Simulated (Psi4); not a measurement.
**U-wB97X-D/def2-SVPD (core potential, sweep point 2) run of InHF (SMILES [F][InH])**

What is the vertical ionisation energy of InHF at U-wB97X-D/def2-SVPD (core potential, sweep point 2)? The job is set up through a Python script.

The calculation is run with Psi4 1.11.

### Step 1. The structure to begin with

The species is InHF (3 atoms), meant as a doublet with charge 0. SMILES: `[F][InH]`. The shape is that of a PBE0-D4/def2-TZVP optimisation.

Bond lengths: F1–In2 1.970 Å, In2–H3 1.779 Å. Angles: F1–In2–H3 113.8°.

### Step 2. A single-point energy at U-wB97X-D/def2-SVPD (core potential, sweep point 2)

Input file fhin.py:

```python
import psi4

psi4.set_memory(1600000000)
psi4.set_num_threads(1)
psi4.set_output_file('psi4.out', False)

geom = psi4.geometry("""
0 2
F      1.088400     0.989500     0.694300
In    -0.522500     0.355100    -0.244800
H     -0.576900    -1.409400    -0.462800
units angstrom
symmetry c1
""")

psi4.set_options({
    'reference': 'uks',
    'puream': True,
    'scf_type': 'pk',
    'dft_radial_points': 99,
    'dft_spherical_points': 590,
    'maxiter': 150,
})

result, w = psi4.energy('wb97x-d/def2-SVPD', return_wfn=True)
print('E =', round(result, 9))
for k, v in sorted(psi4.core.scalar_variables().items()):
    print(f'{k:45s} {v:18.10f}')
```

On the command line:

```sh
$ python fhin.py
```

psi4.out:

```text
[...]
    !!!  WARNING: ECP capability is in beta. Please check occupations closely.  !!!
[...]
  Running in c1 symmetry.
[...]
  Nuclear repulsion =   58.542473673905171
[...]
  Multiplicity = 2
[...]
  Nalpha       = 16
  Nbeta        = 15
[...]
    Number of basis functions: 63
[...]
   @UKS iter   1:  -290.37959272433886   -1.12576e+00   9.36195e-03 ADIIS/DIIS
[...]
   @UKS iter  10:  -290.52353297790813   -2.73993e-08   3.58882e-07 DIIS
[...]
   @S^2 Observed:                7.566004352E-01
[...]
    Orbital Energies [Eh]
    ---------------------
    Alpha Occupied:
       1A    -24.747864     2A     -4.803910     3A     -3.206595
       4A     -3.199608     5A     -3.196495     6A     -1.175523
       7A     -0.880611     8A     -0.876771     9A     -0.874862
      10A     -0.872398    11A     -0.867278    12A     -0.528591
      13A     -0.455971    14A     -0.445366    15A     -0.433983
      16A     -0.298276
    Alpha Virtual:
      17A     -0.013285    18A      0.047851    19A      0.053872
      20A      0.088112    21A      0.112378    22A      0.120671
      23A      0.125356    24A      0.133486    25A      0.156624
[...]
  @UKS Final Energy:  -290.52353297790813
   => Energetics <=
    Nuclear Repulsion Energy =             58.5424736739051710
    One-Electron Energy =                -592.0231007495822269
    Two-Electron Energy =                 262.0825550077087200
    DFT Exchange-Correlation Energy =     -19.1252800739008748
    Empirical Dispersion Energy =          -0.0001808360389802
    VV10 Nonlocal Energy =                  0.0000000000000000
    Total Energy =                       -290.5235329779081326
[...]
 Multipole Moments:
 ------------------------------------------------------------------------------------
     Multipole            Electronic (a.u.)      Nuclear  (a.u.)        Total (a.u.)
 ------------------------------------------------------------------------------------
 L = 1.  Multiply by 2.5417464519 to convert [e a0] to [Debye]
 Dipole X            :        -17.3044325           16.1020080           -1.2024245
 Dipole Y            :         -3.2695479            3.0069949           -0.2625530
 Dipole Z            :          0.0000001           -0.0000000            0.0000001
 Magnitude           :                                                    1.2307554
[...]
```

The script printed:

```text
E = -290.523532978
CURRENT ENERGY                                   -290.5235329779
CURRENT REFERENCE ENERGY                         -290.5235329779
DD SOLVATION ENERGY                                 0.0000000000
DFT FUNCTIONAL TOTAL ENERGY                      -290.5233521419
DFT TOTAL ENERGY                                 -290.5235329779
DFT VV10 ENERGY                                     0.0000000000
DFT XC ENERGY                                     -19.1252800739
DISPERSION CORRECTION ENERGY                       -0.0001808360
GRID ELECTRONS ALPHA                               15.9999999267
GRID ELECTRONS BETA                                14.9999999272
GRID ELECTRONS TOTAL                               30.9999998540
NUCLEAR REPULSION ENERGY                           58.5424736739
ONE-ELECTRON ENERGY                              -592.0231007496
PCM POLARIZATION ENERGY                             0.0000000000
PE ENERGY                                           0.0000000000
SCF ITERATION ENERGY                             -290.5235329779
SCF ITERATIONS                                     10.0000000000
SCF TOTAL ENERGY                                 -290.5235329779
TWO-ELECTRON ENERGY                               262.0825550077
WB97X-D DISPERSION CORRECTION ENERGY               -0.0001808360
XC GRID RADIAL POINTS                              99.0000000000
XC GRID SPHERICAL POINTS                          590.0000000000
XC GRID TOTAL POINTS                           169413.0000000000
```

Run time: 6.9 s. Hardware: 1 thread of Intel Xeon Platinum 8559C (Emerald Rapids), shared host; peak memory 0.53 GiB.

### Step 3. The singlet cation at the same level

Input file fhin.py:

```python
import psi4

psi4.set_memory('1600 MB')
psi4.set_num_threads(1)
psi4.core.set_output_file('fhin.out', False)

geom = psi4.geometry("""
1 1
F      1.088400     0.989500     0.694300
In    -0.522500     0.355100    -0.244800
H     -0.576900    -1.409400    -0.462800
units angstrom
symmetry c1
""")

psi4.set_options(dict(basis='def2-SVPD', puream=True, scf_type='pk', dft_radial_points=99, dft_spherical_points=590))

E = psi4.energy('wb97x-d')
print(f'wb97x-d energy: {E:.10f} Eh')
```

On the command line:

```sh
$ python fhin.py
```

fhin.out:

```text
[...]
    !!!  WARNING: ECP capability is in beta. Please check occupations closely.  !!!
[...]
  Running in c1 symmetry.
[...]
  Nuclear repulsion =   58.542473673905171
[...]
  Multiplicity = 1
[...]
  Nalpha       = 15
  Nbeta        = 15
[...]
    Number of basis functions: 63
[...]
   @RKS iter   1:  -290.07538456665321   -8.21552e-01   8.59234e-03 DIIS/ADIIS
[...]
   @RKS iter   9:  -290.19885023913639   -2.23368e-08   3.78736e-07 DIIS
[...]
    Orbital Energies [Eh]
    ---------------------
    Doubly Occupied:
       1A    -24.995046     2A     -5.103187     3A     -3.504536
       4A     -3.502480     5A     -3.493424     6A     -1.412206
       7A     -1.177859     8A     -1.175961     9A     -1.170452
      10A     -1.168601    11A     -1.160597    12A     -0.768095
      13A     -0.682864    14A     -0.676926    15A     -0.668639
[...]
  @RKS Final Energy:  -290.19885023913639
   => Energetics <=
    Nuclear Repulsion Energy =             58.5424736739051710
    One-Electron Energy =                -583.4709917537893489
    Two-Electron Energy =                 253.7065661623528001
    DFT Exchange-Correlation Energy =     -18.9767174855660343
    Empirical Dispersion Energy =          -0.0001808360389802
    VV10 Nonlocal Energy =                  0.0000000000000000
    Total Energy =                       -290.1988502391363340
[...]
 Multipole Moments:
 ------------------------------------------------------------------------------------
     Multipole            Electronic (a.u.)      Nuclear  (a.u.)        Total (a.u.)
 ------------------------------------------------------------------------------------
 L = 1.  Multiply by 2.5417464519 to convert [e a0] to [Debye]
 Dipole X            :        -18.0027384           16.1020080           -1.9007305
 Dipole Y            :         -3.3836458            3.0069949           -0.3766509
 Dipole Z            :         -0.0000002           -0.0000000           -0.0000002
 Magnitude           :                                                    1.9376899
[...]
```

The script printed:

```text
wb97x-d energy: -290.1988502391 Eh
```

It took 5.1 s on 1 thread of Intel Xeon Platinum 8559C (Emerald Rapids), shared host; peak memory 0.53 GiB.

### Step 4. Results

At U-wB97X-D/def2-SVPD (core potential, sweep point 2):

| quantity | value |
| --- | --- |
| doublet InHF: total energy | -290.52353 Eh |
| doublet InHF: dipole moment | 3.13 D |
| doublet InHF: HOMO energy (highest over α and β) | -8.12 eV |
| doublet InHF: LUMO energy (lowest over α and β) | -2.15 eV |
| doublet InHF: dispersion energy | -0.47 kJ/mol |
| doublet InHF: ⟨S²⟩ | 0.757 |
| singlet cation: total energy | -290.19885 Eh |
| singlet cation: HOMO energy | -18.19 eV |
| singlet cation: LUMO energy | -9.50 eV |
| singlet cation: HOMO–LUMO gap | 8.69 eV |
| singlet cation: dispersion energy | -0.47 kJ/mol |
| vertical ionisation energy (to the singlet cation) | 8.835 eV |

What this shows: Removing an electron at fixed nuclei costs 8.84 eV (204 kcal/mol). Only the singlet of the ionised species was computed; a triplet could lie lower.
